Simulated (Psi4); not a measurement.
**InSiNH6 (SMILES N[SiH2][InH2]): a chain of runs**

Wanted: a series of 15 runs (wB97X-D/def2-SVP, U-wB97X-D/def2-SVP) of H6InNSi and its partners. 

The results are computed with Psi4 1.11.

**1. The system as given**

InSiNH6 has 9 atoms, charge 0, and is taken as a singlet. As SMILES, `N[SiH2][InH2]`. The shape is that of a PBE0-D4/def2-TZVP optimisation. This is one conformer, not always the lowest.

Bond lengths: N1–Si2 1.729 Å, Si2–In3 2.572 Å, N1–H4 1.007 Å, N1–H5 1.008 Å, Si2–H6 1.491 Å, Si2–H7 1.501 Å, In3–H8 1.735 Å, In3–H9 1.730 Å. Some angles: N1–Si2–In3 109.0°, N1–Si2–H6 107.5°, N1–Si2–H7 115.0°, In3–Si2–H6 111.6°, In3–Si2–H7 108.8°, Si2–N1–H4 119.3°, Si2–N1–H5 120.1°, Si2–In3–H8 120.6°, Si2–In3–H9 122.7°, H6–Si2–H7 104.9°.

**2. The energy at wB97X-D/def2-SVP (density fitting, core potential) (run 1)**

Input file h6innsi.xyz:

```xyz
9
H6InNSi
N     -0.891500     0.591400    -1.336400
Si     0.373800     0.744000    -0.168700
In     0.267200    -1.255400     1.446100
H     -1.095600    -0.314200    -1.726600
H     -1.035700     1.316000    -2.022500
H      0.170000     2.036500     0.545200
H      1.758900     0.832100    -0.740700
H     -0.551200    -2.716800     0.991900
H      1.004100    -1.233700     3.011600
```

Input file job.py:

```python
import psi4

psi4.set_memory('1600 MB')
psi4.set_num_threads(1)
psi4.set_output_file('run.log', False)

with open('h6innsi.xyz') as f:
    atoms = ''.join(f.readlines()[2:])
geom = psi4.geometry('0 1\n' + atoms + 'symmetry c1')

e, wfn = psi4.energy('wb97x-d/def2-SVP', molecule=geom, return_wfn=True)
print('E =', round(e, 9))
```

Started as:

```console
$ python job.py
```

run.log (excerpt; [...] marks lines left out):

```text
[...]
    !!!  WARNING: ECP capability is in beta. Please check occupations closely.  !!!
[...]
  Running in c1 symmetry.
[...]
  Nuclear repulsion =  171.526686821222199
[...]
  Multiplicity = 1
[...]
  Nalpha       = 24
  Nbeta        = 24
[...]
    Number of basis functions: 88
[...]
   @DF-RKS iter   1:  -537.71752053156820   -1.28062e+00   6.79911e-03 DIIS/ADIIS
[...]
   @DF-RKS iter   8:  -537.88660827399633   -3.07814e-08   4.52825e-07 DIIS
[...]
    Orbital Energies [Eh]
    ---------------------
    Doubly Occupied:
       1A    -66.261532     2A    -14.421527     3A     -5.393685
       4A     -4.780516     5A     -3.741949     6A     -3.741296
       7A     -3.740789     8A     -3.188106     9A     -3.175072
      10A     -3.174763    11A     -0.932407    12A     -0.860077
      13A     -0.853332    14A     -0.852523    15A     -0.849804
      16A     -0.846553    17A     -0.620088    18A     -0.574238
      19A     -0.500411    20A     -0.473730    21A     -0.426882
      22A     -0.360877    23A     -0.343146    24A     -0.316920
[...]
  @DF-RKS Final Energy:  -537.88660827399633
   => Energetics <=
    Nuclear Repulsion Energy =            171.5266868212221993
    One-Electron Energy =               -1155.8348677359397243
    Two-Electron Energy =                 479.2391388238837067
    DFT Exchange-Correlation Energy =     -32.8148437766646452
    Empirical Dispersion Energy =          -0.0027224064979357
    VV10 Nonlocal Energy =                  0.0000000000000000
    Total Energy =                       -537.8866082739963304
[...]
 Multipole Moments:
 ------------------------------------------------------------------------------------
     Multipole            Electronic (a.u.)      Nuclear  (a.u.)        Total (a.u.)
 ------------------------------------------------------------------------------------
 L = 1.  Multiply by 2.5417464519 to convert [e a0] to [Debye]
 Dipole X            :          6.8022474           -6.9317618           -0.1295144
 Dipole Y            :        -41.6866260           41.6890252            0.0023991
 Dipole Z            :         43.5802832          -44.1356534           -0.5553701
 Magnitude           :                                                    0.5702769
[...]
```

The script printed:

```text
E = -537.886608274
```

Wall time 18 s (1 thread of AMD EPYC 7R43 (Zen 3), shared host); peak memory 0.68 GiB.

**3. The distorted shape: a single-point energy at wB97X-D/def2-SVP (density fitting, core potential) (run 2)**

Input file job.in:

```
memory 1.6 GB

molecule {
  0 1
  N
  Si 1 1.728524
  In 2 2.572264 1 108.97363
  H 1 1.006988 2 119.30977 3 -40.8945
  H 1 1.008252 4 110.71015 2 145.73307
  H 2 1.490552 1 107.45882 4 -161.93911
  H 2 1.501149 6 104.93763 1 122.89153
  H 3 1.4751 2 120.64998 6 138.9825
  H 3 1.7304 8 116.62595 2 -179.41457
  symmetry c1
}

set {
  basis def2-SVP
  reference rks
}

energy_value = energy('wb97x-d')
print_variables()
```

Started as:

```console
$ psi4 -n 1 job.in job.out
```

job.out (excerpt; [...] marks lines left out):

```text
[...]
    !!!  WARNING: ECP capability is in beta. Please check occupations closely.  !!!
[...]
  Running in c1 symmetry.
[...]
  Nuclear repulsion =  172.830170792354750
[...]
  Multiplicity = 1
[...]
  Nalpha       = 24
  Nbeta        = 24
[...]
    Number of basis functions: 88
[...]
   @DF-RKS iter   1:  -537.69338106041494   -1.18132e+00   6.82138e-03 ADIIS/DIIS
[...]
   @DF-RKS iter   8:  -537.86468676580569   -3.36355e-08   4.62539e-07 DIIS
[...]
    Orbital Energies [Eh]
    ---------------------
    Doubly Occupied:
       1A    -66.256612     2A    -14.419463     3A     -5.388852
       4A     -4.782087     5A     -3.737080     6A     -3.736443
       7A     -3.736004     8A     -3.189039     9A     -3.178341
      10A     -3.175593    11A     -0.930394    12A     -0.868931
      13A     -0.855392    14A     -0.855284    15A     -0.853181
      16A     -0.849004    17A     -0.617194    18A     -0.572694
      19A     -0.512995    20A     -0.472791    21A     -0.423470
      22A     -0.364517    23A     -0.341227    24A     -0.314303
[...]
  @DF-RKS Final Energy:  -537.86468676580569
   => Energetics <=
    Nuclear Repulsion Energy =            172.8301707923547497
    One-Electron Energy =               -1158.3742259645532613
    Two-Electron Energy =                 480.5305774536055310
    DFT Exchange-Correlation Energy =     -32.8484174264322988
    Empirical Dispersion Energy =          -0.0027916207803390
    VV10 Nonlocal Energy =                  0.0000000000000000
    Total Energy =                       -537.8646867658056863
[...]
 Multipole Moments:
 ------------------------------------------------------------------------------------
     Multipole            Electronic (a.u.)      Nuclear  (a.u.)        Total (a.u.)
 ------------------------------------------------------------------------------------
 L = 1.  Multiply by 2.5417464519 to convert [e a0] to [Debye]
 Dipole X            :         -0.2139173            0.5327411            0.3188238
 Dipole Y            :        -52.7966958           52.7887788           -0.0079170
 Dipole Z            :         30.4167961          -31.0031357           -0.5863396
 Magnitude           :                                                    0.6674620
[...]
```

Run time: 14 s. Hardware: 1 thread of AMD EPYC 7R43 (Zen 3), shared host; peak memory 0.69 GiB.

Runs 3 to 6 aren't shown in full; the table further down has their settings and results.

**4. The distorted shape: the energy at U-wB97X-D/def2-SVP (density fitting, core potential) (run 7)**

Input file h6innsi.xyz:

```xyz
9
H6InNSi
N     -0.482284     1.322129    -1.109291
Si     0.783016     1.474729     0.058409
In     0.676416    -0.524671     1.673209
H     -0.686384     0.416529    -1.499491
H     -0.626484     2.046729    -1.795391
H      0.579216     2.767229     0.772309
H      2.168116     1.562829    -0.513591
H     -0.551200    -2.716800     0.991900
H      1.413316    -0.502971     3.238709
```

Input file run.py:

```python
import psi4

psi4.set_memory(1600000000)
psi4.set_num_threads(1)
psi4.core.set_output_file('run.log', False)

with open('h6innsi.xyz') as f:
    atoms = ''.join(f.readlines()[2:])
geom = psi4.geometry('0 1\n' + atoms + 'symmetry c1')

psi4.set_options({
    'basis': 'def2-SVP',
    'reference': 'uks',
    'guess_mix': True,
})

psi4.set_options({'reference': 'uhf', 'stability_analysis': 'follow', 'max_attempts': 5})
psi4.energy('scf')
psi4.set_options({'reference': 'uks', 'stability_analysis': 'none', 'guess': 'read', 'guess_mix': False})

e_tot, wfn = psi4.energy('wb97x-d', return_wfn=True)
print(f'wb97x-d energy: {e_tot:.10f} Eh')
for k, v in sorted(psi4.core.scalar_variables().items()):
    print(f'{k:45s} {v:18.10f}')
```

Started as:

```console
$ python run.py
```

run.log (excerpt; [...] marks lines left out):

```text
[...]
    !!!  WARNING: ECP capability is in beta. Please check occupations closely.  !!!
[...]
  Running in c1 symmetry.
[...]
  Nuclear repulsion =  168.884695798280546
[...]
  Multiplicity = 1
[...]
  Nalpha       = 24
  Nbeta        = 24
[...]
    Number of basis functions: 88
[...]
   @DF-UHF iter   1:  -535.77534010144268   -1.56113e+00   4.67125e-03 ADIIS/DIIS
[...]
   @DF-UKS iter  10:  -537.82501349835366   -3.69928e-08   5.16667e-07 DIIS
[...]
   @S^2 Observed:                5.443673956E-08
[...]
    Orbital Energies [Eh]
    ---------------------
    Alpha Occupied:
       1A    -66.279621     2A    -14.430663     3A     -5.411554
       4A     -4.802231     5A     -3.760045     6A     -3.759126
       7A     -3.758479     8A     -3.208744     9A     -3.198285
      10A     -3.196026    11A     -0.941364    12A     -0.879424
      13A     -0.874655    14A     -0.873160    15A     -0.869849
      16A     -0.866065    17A     -0.633492    18A     -0.582308
      19A     -0.500664    20A     -0.478724    21A     -0.440097
      22A     -0.360328    23A     -0.337364    24A     -0.300545
    Alpha Virtual:
      25A     -0.022158    26A     -0.003065    27A      0.071676
[...]
  @DF-UKS Final Energy:  -537.82501349835366
   => Energetics <=
    Nuclear Repulsion Energy =            168.8846957982805463
    One-Electron Energy =               -1149.8471734665727126
    Two-Electron Energy =                 475.8866597380704206
    DFT Exchange-Correlation Energy =     -32.7464216715153924
    Empirical Dispersion Energy =          -0.0027738966165005
    VV10 Nonlocal Energy =                  0.0000000000000000
    Total Energy =                       -537.8250134983536555
[...]
 Multipole Moments:
 ------------------------------------------------------------------------------------
     Multipole            Electronic (a.u.)      Nuclear  (a.u.)        Total (a.u.)
 ------------------------------------------------------------------------------------
 L = 1.  Multiply by 2.5417464519 to convert [e a0] to [Debye]
 Dipole X            :          7.7685162           -7.4754665            0.2930497
 Dipole Y            :        -39.8339710           40.7181423            0.8841713
 Dipole Z            :         44.0040917          -44.4374017           -0.4333100
 Magnitude           :                                                    1.0273240
[...]
```

On the terminal:

```text
wb97x-d energy: -537.8250134984 Eh
CURRENT ENERGY                                   -537.8250134984
CURRENT REFERENCE ENERGY                         -537.8250134984
DD SOLVATION ENERGY                                 0.0000000000
DFT FUNCTIONAL TOTAL ENERGY                      -537.8222396017
DFT TOTAL ENERGY                                 -537.8250134984
DFT VV10 ENERGY                                     0.0000000000
DFT XC ENERGY                                     -32.7464216715
DISPERSION CORRECTION ENERGY                       -0.0027738966
GRID ELECTRONS ALPHA                               24.0000017101
GRID ELECTRONS BETA                                24.0000017090
GRID ELECTRONS TOTAL                               48.0000034191
NUCLEAR REPULSION ENERGY                          168.8846957983
ONE-ELECTRON ENERGY                             -1149.8471734666
PCM POLARIZATION ENERGY                             0.0000000000
PE ENERGY                                           0.0000000000
SCF ITERATION ENERGY                             -537.8250134984
SCF ITERATIONS                                     10.0000000000
SCF TOTAL ENERGY                                 -537.8250134984
TWO-ELECTRON ENERGY                               475.8866597381
WB97X-D DISPERSION CORRECTION ENERGY               -0.0027738966
XC GRID RADIAL POINTS                              75.0000000000
XC GRID SPHERICAL POINTS                          302.0000000000
XC GRID TOTAL POINTS                           195370.0000000000
```

Wall time 28 s (1 thread of AMD EPYC 7R43 (Zen 3), shared host); peak memory 0.69 GiB.

Runs 8 to 14 aren't shown in full; the table further down has their settings and results.

(Part 1 of 2 ends here.)
